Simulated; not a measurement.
# AlFH3PSi: rigid scan of one bond length from a Python script

How does the energy of AlFH3PSi change as one bond is stretched? The task is a rigid scan of one bond length, for AlFH3PSi.

Program: an electronic-structure code through its Python package. Level of theory: Hartree-Fock/def2-SVP. These are calculated values, not measurements.

## 1. The system

Bond lengths: F1–Al2 1.837 Å, Al2–Si3 2.361 Å, Al2–P4 2.347 Å, Si3–P4 2.102 Å, Si3–H5 1.500 Å, Si3–H6 1.476 Å, P4–H7 1.418 Å. Angles: F1–Al2–Si3 149.1°, F1–Al2–P4 153.1°, Si3–Al2–P4 53.0°, Al2–Si3–P4 63.1°, Al2–Si3–H5 117.1°, Al2–Si3–H6 116.9°, P4–Si3–H5 110.5°, P4–Si3–H6 115.4°, H5–Si3–H6 120.1°, Al2–P4–Si3 63.8°, Al2–P4–H7 93.9°, Si3–P4–H7 97.2°.

No structure file is read: the coordinates are typed or built in the script.

## 2. The code

scan.py reads:

```python
'''Potential curve of AlFH3PSi along one bond.'''

import dft
import matplotlib.pyplot as plt
import numpy as np

BASIS_SET = 'def2-SVP'
XC = 'HF'

geometry_ang = [
    ('F', [-0.5308, -3.0552, 0.9383]),
    ('Al', [-0.3033, -1.3847, 0.2093]),
    ('Si', [0.4024, 0.855, 0.4588]),
    ('P', [-1.0199, 0.4687, -1.0399]),
    ('H', [1.7207, 1.229, -0.1521]),
    ('H', [-0.1032, 1.5873, 1.6363]),
    ('H', [-0.1047, 0.2319, -2.0963]),
]
molecule = dft.Crystal.molecule()
for symbol, xyz in geometry_ang:
    molecule = molecule.atom(symbol, xyz)

symbols = [site.symbol for site in molecule.cartesian_sites]
start = np.array([site.position_ang for site in molecule.cartesian_sites])
axis = (start[5] - start[2]) / np.linalg.norm(start[5] - start[2])
moving = [5]
lengths, energies = [1.299, 1.358, 1.417, 1.476, 1.535, 1.594, 1.653, 1.742], []
for length in lengths:
    xyz = start.copy()
    xyz[moving] += (length - np.linalg.norm(start[5] - start[2])) * axis
    point = dft.Crystal.molecule()
    for symbol, place in zip(symbols, xyz):
        point = point.atom(symbol, place.tolist())
    model = (
        point.calculation()
        .basis(gaussian=BASIS_SET)
        .functional(XC)
    )
    data = model.run(threads=1, pin='off').report
    energies.append(data['free_energy_ev'])
    print(f'r = {length:6.3f} A  E = {energies[-1]:.5f} eV  <S^2> = {abs(data["mean_field"]["state"]["spin_squared"]):.3f}')

# quartic fit about the minimum
fit = np.polynomial.Polynomial.fit(lengths, np.array(energies) - min(energies), 4).convert()
roots = [r.real for r in fit.deriv().roots() if abs(r.imag) < 1e-9 and fit.deriv(2)(r.real) > 0]
r_e = min(roots, key=lambda r: abs(r - lengths[int(np.argmin(energies))]))
print(f'minimum of the fit at {r_e:.4f} A, force constant {fit.deriv(2)(r_e):.2f} eV/A^2')
plt.figure(figsize=(4.5, 3))
plt.plot(lengths, np.array(energies) - min(energies), 'o-')
plt.xlabel('bond length (A)')
plt.ylabel('E - E(min) (eV)')
plt.tight_layout()
plt.savefig('scan.png', dpi=100)
```

## 3. The calls as engine input

The package turns the script's settings into the engine's input (first run):

```yaml
crystal:
  periodic: [false, false, false]
  atoms:
    - { symbol: F, position_ang: [-0.5308, -3.0552, 0.9383] }
    - { symbol: Al, position_ang: [-0.3033, -1.3847, 0.2093] }
    - { symbol: Si, position_ang: [0.4024, 0.855, 0.4588] }
    - { symbol: P, position_ang: [-1.0199, 0.4687, -1.0399] }
    - { symbol: H, position_ang: [1.7207, 1.229, -0.1521] }
    - { symbol: H, position_ang: [-0.04258698865391846, 1.499509437878292, 1.4951373796281429] }
    - { symbol: H, position_ang: [-0.1047, 0.2319, -2.0963] }
basis:
  gaussian:
    orbitals: def2-SVP
hamiltonian:
  xc: hf
```

## 4. The run

Launch:

```bash
$ python scan.py
```

Standard output:

```text
r =  1.299 A  E = -26460.41719 eV  <S^2> = 0.000
r =  1.358 A  E = -26460.65869 eV  <S^2> = 0.000
r =  1.417 A  E = -26460.78655 eV  <S^2> = 0.000
r =  1.476 A  E = -26460.82531 eV  <S^2> = 0.000
r =  1.535 A  E = -26460.79480 eV  <S^2> = 0.000
r =  1.594 A  E = -26460.71090 eV  <S^2> = 0.000
r =  1.653 A  E = -26460.58631 eV  <S^2> = 0.000
r =  1.742 A  E = -26460.34304 eV  <S^2> = 0.000
minimum of the fit at 1.4768 A, force constant 19.83 eV/A^2
```

It took 7.6 s on 1 thread of Arm Neoverse V1, shared host; peak memory 0.24 GiB.

## 5. What changed from run to run

The engine's inputs for some of the other runs:

Run 5, against run 1:

```diff
@@ -9 +9 @@
-    - { symbol: H, position_ang: [-0.04258698865391846, 1.499509437878292, 1.4951373796281429] }
+    - { symbol: H, position_ang: [-0.12343143001059648, 1.6166027614651104, 1.683417303871593] }
```

Run 7, against run 1:

```diff
@@ -9 +9 @@
-    - { symbol: H, position_ang: [-0.04258698865391846, 1.499509437878292, 1.4951373796281429] }
+    - { symbol: H, position_ang: [-0.1638536506889355, 1.6751494232585196, 1.777557265993318] }
```

Run 8, against run 1:

```diff
@@ -9 +9 @@
-    - { symbol: H, position_ang: [-0.04258698865391846, 1.499509437878292, 1.4951373796281429] }
+    - { symbol: H, position_ang: [-0.19434159679378443, 1.719307498678972, 1.8485611357291956] }
```

Lines on the test bed's own set-up are left out of the output.

## 6. Run by run

The 8 runs, in the order started:

```tsv
run	distance (Å)	energy from run 4 (eV)	SCF cycles	CPU time (s)
1	1.30	0.4081	14	0.77
2	1.36	0.1666	14	0.78
3	1.42	0.0388	14	0.78
4	1.48	0.0000	14	0.79
5	1.53	0.0305	14	0.79
6	1.59	0.1144	14	0.78
7	1.65	0.2390	14	0.77
8	1.74	0.4823	14	0.78
```

## 7. Summary of results

```
                        quantity     value
bond length at the fit's minimum  1.4768 Å
                   runs compared         8
                 range of energy  0.482 eV
      lowest point, distance (Å)      1.48
```

What this shows: The lowest point, at 1.48, lies inside the range. The ends stand 0.408 and 0.482 eV above it. The distance scanned is the script's pair 2, 5. Caveats:
- The rest of the molecule is held rigid at a force-field or estimated start geometry, and the basis set is modest; single-reference methods fail as a bond breaks.
- The orbitals are restricted, so S² is zero by construction.
